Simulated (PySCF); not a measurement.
# C4H10N2Si: a tour of settings

Aim: see how C4H10N2Si (`C=CN1CCN[SiH2]1`) answers to the choice of functional, basis, grid and SCF options, and what happens with inputs that are wrong on purpose.

Computed with PySCF 2.14.0, with density-fitted response routines of our own, on a single molecule in the gas phase. Atoms are numbered from 0 throughout.

## 1. Starting geometry

17 atoms, charge 0, multiplicity 1; geometry from: GFN2-xTB.

Bonds of the start (Å): C0–C1 1.33, C1–N2 1.37, N2–C3 1.45, C3–C4 1.53, C4–N5 1.45, N5–Si6 1.72, Si6–N2 1.73, C0–H7 1.07, C0–H8 1.07, C1–H9 1.08, C3–H10 1.09, C3–H11 1.10, C4–H12 1.10, C4–H13 1.09, N5–H14 1.01, Si6–H15 1.47, Si6–H16 1.46.

## 2. Shielding tensors: PBE0/pcSseg-1

The job: settings as JSON, then the geometry in Å.

```
{"job": {"kind": "nmr", "xc": "PBE0", "basis": "pcSseg-1"}, "charge": 0, "multiplicity": 1}
C      2.660612     0.319935    -0.541946
C      1.696375    -0.581146    -0.380095
N      0.368972    -0.347981    -0.135858
C     -0.112703     1.011548    -0.031790
C     -1.559942     0.945658     0.457998
N     -2.102289    -0.298963    -0.043509
Si    -0.904136    -1.515752    -0.210393
H      3.673500     0.004978    -0.712526
H      2.486241     1.380269    -0.517128
H      1.926423    -1.637153    -0.429848
H      0.507731     1.578174     0.669210
H     -0.062901     1.503053    -1.011418
H     -1.586746     0.984803     1.556133
H     -2.138967     1.791855     0.074420
H     -3.053675    -0.475006     0.229189
H     -0.718989    -2.484730     0.877896
H     -1.086503    -2.167512    -1.507289
```

With the program's defaults for keys left out, this is: GIAO PBE0/pcSseg-1 NMR shielding, non-relativistic, gas phase.

Started as:

```sh
$ OMP_NUM_THREADS=1 python probes_run.py task.json out
```

One launch serves the whole session: the jobs run in the order shown.

Output:

```text
coarse grid: 14296 points
cycle   1  E = -556.8668985918  dE =  1.007e+00  |g| = 4.941e-01  |ddm| = 3.750e+00
cycle   2  E = -556.8385160606  dE =  2.838e-02  |g| = 6.138e-01  |ddm| = 1.030e+00
cycle   3  E = -556.9254297748  dE = -8.691e-02  |g| = 6.788e-02  |ddm| = 5.983e-01
cycle   4  E = -556.9262366485  dE = -8.069e-04  |g| = 3.240e-02  |ddm| = 8.694e-02
cycle   5  E = -556.9264731291  dE = -2.365e-04  |g| = 8.852e-03  |ddm| = 3.382e-02
cycle   6  E = -556.9264865505  dE = -1.342e-05  |g| = 4.206e-03  |ddm| = 9.900e-03
cycle   7  E = -556.9264905523  dE = -4.002e-06  |g| = 3.940e-04  |ddm| = 3.574e-03
final grid: 132464 points
cycle   8  E = -556.9636919470  dE = -4.014e-05  |g| = 8.396e-03  |ddm| = 3.214e-02
cycle   9  E = -556.9636837541  dE =  8.193e-06  |g| = 1.037e-02  |ddm| = 1.732e-02
cycle  10  E = -556.9637092663  dE = -2.551e-05  |g| = 1.220e-03  |ddm| = 9.794e-03
cycle  11  E = -556.9637095716  dE = -3.052e-07  |g| = 3.380e-04  |ddm| = 1.179e-03
cycle  12  E = -556.9637095948  dE = -2.325e-08  |g| = 1.185e-04  |ddm| = 3.502e-04
cycle  13  E = -556.9637095979  dE = -3.108e-09  |g| = 3.737e-05  |ddm| = 1.322e-04
cycle  14  E = -556.9637095982  dE = -3.297e-10  |g| = 4.243e-06  |ddm| = 3.648e-05
converged SCF energy = -556.9637095982

GIAO shielding tensors (ppm)
atom      isotropic    diamagn.    paramagn.     s11        s22        s33       span
  0 C      100.782     255.324    -154.542     14.660    115.695    171.990    157.329
  1 C       44.552     249.275    -204.723    -69.774     60.759    142.671    212.445
  2 N      182.392     331.836    -149.444    120.192    182.490    244.492    124.300
  3 C      140.018     245.633    -105.616    125.678    133.220    161.155     35.477
  4 C      139.422     245.484    -106.062    119.212    134.674    164.379     45.166
  5 N      246.598     322.858     -76.261    192.711    238.154    308.929    116.218
  6 Si     375.951     881.679    -505.728    343.303    359.256    425.295     81.992
  7 H       27.664      28.428      -0.764     25.729     25.907     31.356      5.627
  8 H       27.797      32.586      -4.789     25.073     25.407     32.911      7.838
  9 H       25.223      30.160      -4.938     21.307     25.448     28.913      7.605
 10 H       28.591      31.810      -3.219     24.314     27.671     33.790      9.476
 11 H       28.481      31.320      -2.840     23.822     26.572     35.048     11.225
 12 H       28.126      30.367      -2.241     22.670     26.767     34.941     12.271
 13 H       28.084      28.876      -0.792     23.277     26.371     34.603     11.325
 14 H       31.777      30.927       0.851     22.439     28.525     44.369     21.930
 15 H       26.309      30.179      -3.870     23.153     23.580     32.194      9.041
 16 H       26.500      29.830      -3.330     23.049     23.898     32.553      9.504
```

It took 37 s on 1 thread of Arm Neoverse N1, shared host; peak memory 0.8 GiB.

Shifts follow as δ = σ(reference) − σ, with reference shieldings (ppm) from runs at the same level and on the same kind of geometry: 1H TMS 31.72, 13C TMS 186.9, 29Si TMS 349.2, 15N NH3 267.7. The references are single molecules in the gas phase, so shifts against H2O, NH3, PH3, H3PO4 or CFCl3 are not on the usual liquid scales and can be off by tens of ppm. Atoms listed in one row are averaged.

```
   atoms                                                   environment  σ (ppm)  δ (ppm)  δ scaled to CDCl3
      C1                                alkene carbon bearing nitrogen     44.6    142.4              137.0
      C0                 β carbon of an enol-ether or enamine type C=C    100.8     86.1               82.2
      C4                                           sp3 CH2 bonded to N    139.4     47.5               44.4
      C3                                           sp3 CH2 bonded to N    140.0     46.9               43.9
      H9                 hydrogen on an alkene carbon bearing nitrogen    25.22     6.49               6.23
H15, H16     hydrogen on a silicon bonded to 2 N, in a 5-membered ring    26.40     5.31                  –
      H7   hydrogen on a β carbon of an enol-ether or enamine type C=C    27.66     4.05               3.93
      H8   hydrogen on a β carbon of an enol-ether or enamine type C=C    27.80     3.92               3.80
H12, H13                            hydrogen on an sp3 CH2 bonded to N    28.10     3.61               3.51
H10, H11                            hydrogen on an sp3 CH2 bonded to N    28.54     3.18               3.10
     H14  hydrogen on a nitrogen bonded to C, Si, in a 5-membered ring    31.78    -0.06                  –
      N2                                              enamine nitrogen    182.4     85.3                  –
      N5             nitrogen bonded to C, Si, H, in a 5-membered ring    246.6     21.1                  –
     Si6              silicon bonded to 2 N, 2 H, in a 5-membered ring    376.0    -26.8                  –
```

The scaled column applies a straight-line fit of computed shieldings to shifts measured in CDCl3 (root-mean-square error 0.16 ppm for H, 1.9 ppm for C).

Charges from the same density, by scheme (e):

```
atoms  Mulliken    IAO  Hirshfeld  ESP fit
   C0     -0.27  -0.44      -0.17    -0.56
   C1      0.10  -0.03      -0.01    -0.17
   N2     -0.79  -0.46      -0.15    -0.05
   C3      0.02  -0.15      -0.02    -0.18
   C4     -0.01  -0.14      -0.02     0.00
   N5     -0.67  -0.69      -0.25    -0.74
  Si6      0.87   1.02       0.41     0.72
```

Mayer bond orders: C0–C1 1.88, C1–N2 1.08, N2–C3 0.92, C3–C4 1.04, C4–N5 0.96, N5–Si6 1.01, Si6–N2 0.89.

Ring of atoms N2, C3, C4, N5, Si6: NICS(0) -6.9, NICS(1) -2.5, NICS(1)zz -2.5 ppm (means of both faces). The ring holds saturated atoms, so no π current runs round it: these values come from its σ bonds, any local π bonds and neighbouring rings, and say nothing of aromaticity.

## 3. TDDFT and polarisability: PBE0/def2-SVPD

The job, as its differences from that of step 2:

```diff
@@ -1,2 +1,2 @@
-{"job": {"kind": "nmr", "xc": "PBE0", "basis": "pcSseg-1"}, "charge": 0, "multiplicity": 1}
+{"job": {"kind": "uv", "xc": "PBE0", "basis": "def2-SVPD", "nstates": 6, "ntriplets": 2}, "charge": 0, "multiplicity": 1}
 C      2.660612     0.319935    -0.541946
```

Level: TDDFT PBE0/def2-SVPD, vertical, gas phase, core orbitals frozen in the response.

Output:

```text
coarse grid: 14296 points
cycle   1  E = -556.6188260306  dE =  9.447e-01  |g| = 4.726e-01  |ddm| = 6.507e+00
cycle   2  E = -556.5866727220  dE =  3.215e-02  |g| = 6.041e-01  |ddm| = 1.811e+00
cycle   3  E = -556.6747479202  dE = -8.808e-02  |g| = 6.585e-02  |ddm| = 9.563e-01
cycle   4  E = -556.6755419026  dE = -7.940e-04  |g| = 3.165e-02  |ddm| = 1.506e-01
cycle   5  E = -556.6757865738  dE = -2.447e-04  |g| = 6.864e-03  |ddm| = 5.303e-02
cycle   6  E = -556.6757944383  dE = -7.864e-06  |g| = 3.661e-03  |ddm| = 1.592e-02
cycle   7  E = -556.6757974485  dE = -3.010e-06  |g| = 4.973e-04  |ddm| = 5.280e-03
final grid: 132464 points
cycle   8  E = -556.7426346952  dE = -4.672e-05  |g| = 7.930e-03  |ddm| = 1.499e-01
cycle   9  E = -556.7426263622  dE =  8.333e-06  |g| = 9.938e-03  |ddm| = 2.650e-02
cycle  10  E = -556.7426506857  dE = -2.432e-05  |g| = 1.192e-03  |ddm| = 1.357e-02
cycle  11  E = -556.7426509929  dE = -3.073e-07  |g| = 3.235e-04  |ddm| = 2.062e-03
cycle  12  E = -556.7426510149  dE = -2.201e-08  |g| = 1.209e-04  |ddm| = 7.139e-04
cycle  13  E = -556.7426510182  dE = -3.265e-09  |g| = 4.501e-05  |ddm| = 2.440e-04
cycle  14  E = -556.7426510187  dE = -5.068e-10  |g| = 4.445e-06  |ddm| = 9.354e-05
converged SCF energy = -556.7426510187

Static polarisability (au): isotropic 88.553, principal 68.854 88.055 108.750

Singlet excitations
state   eV       nm        f      main configurations
  1   4.8425    256.0   0.00342   H->L 0.96
  2   5.3404    232.2   0.02191   H->L+1 0.94
  3   5.6921    217.8   0.00719   H-1->L 0.97
  4   6.1709    200.9   0.03908   H->L+4 0.75, H-1->L+1 0.12
  5   6.1998    200.0   0.02213   H->L+3 0.84, H->L+2 0.10
  6   6.2661    197.9   0.01349   H-1->L+1 0.71, H->L+5 0.12

Triplet excitations (Tamm-Dancoff, eV): 4.1534 4.7379
```

Wall time 56 s (1 thread of Arm Neoverse N1, shared host); peak memory 0.87 GiB.

The orbitals next to the gap, with their largest atomic shares:

```
orbital     eV                         atoms
 HOMO−3  -9.87     C1 16 %, C0 14 %, N2 10 %
 HOMO−2  -8.75     C1 23 %, N2 18 %, C0 12 %
 HOMO−1  -6.94    N5 54 %, C4 12 %, Si6 10 %
   HOMO  -5.82     C0 30 %, N2 30 %, C1 16 %
   LUMO   0.12  Si6 37 %, H15 13 %, H16 12 %
 LUMO+1   0.58     Si6 25 %, C4 12 %, C3 7 %
 LUMO+2   1.04     C1 30 %, C0 28 %, N2 10 %
```

With each of the 6 states as a Gaussian band of 0.4 eV half-width at 1/e, the curve within the window shown has maxima at 201 nm (ε 3,100) L/(mol cm). Beyond the last state computed it falls off for lack of states. The curve at chosen wavelengths:

(nm, ε (L/mol/cm)): (189, 1297), (193, 2156), (197, 2844), (201, 3072), (205, 2812), (210, 2139), (214, 1642), (218, 1328), (222, 1189), (226, 1145), (230, 1116), (234, 1050), (238, 938), (243, 755), (247, 604), (251, 470), (255, 359), (259, 272), (263, 205), (267, 153), (271, 113), (276, 75), (280, 53), (284, 36), (288, 24), (292, 16)

Ground-state properties from the same run:

```
           property  computed
  dipole moment (D)      2.02
polarisability (Å³)     13.12
 HOMO–LUMO gap (eV)      5.94
      −ε(HOMO) (eV)      5.82
```

## 4. NMR shieldings: BHandHLYP/cc-pCVDZ

The job, as its differences from that of step 3:

```diff
@@ -1,2 +1,2 @@
-{"job": {"kind": "uv", "xc": "PBE0", "basis": "def2-SVPD", "nstates": 6, "ntriplets": 2}, "charge": 0, "multiplicity": 1}
+{"job": {"kind": "nmr", "xc": "BHandHLYP", "basis": "cc-pCVDZ", "pop": false, "scf": {"max_cycle": 90}}, "charge": -1, "multiplicity": 1}
 C      2.660612     0.319935    -0.541946
```

Level: BHandHLYP/cc-pCVDZ.

Output:

```text
KeyError: 'Element h (Z=1) not found in basis cc-pCVDZ version 0'
```

It took 0.03 s on 1 thread of Arm Neoverse N1, shared host.

Diagnosis: The basis cc-pCVDZ has no functions for an element of the molecule, so the input was refused before any integral. Besides, the charge was set to -1 in this input. Cure: choose a basis that covers all elements, and undo the other change.

(Continued in part 2 of 2.)
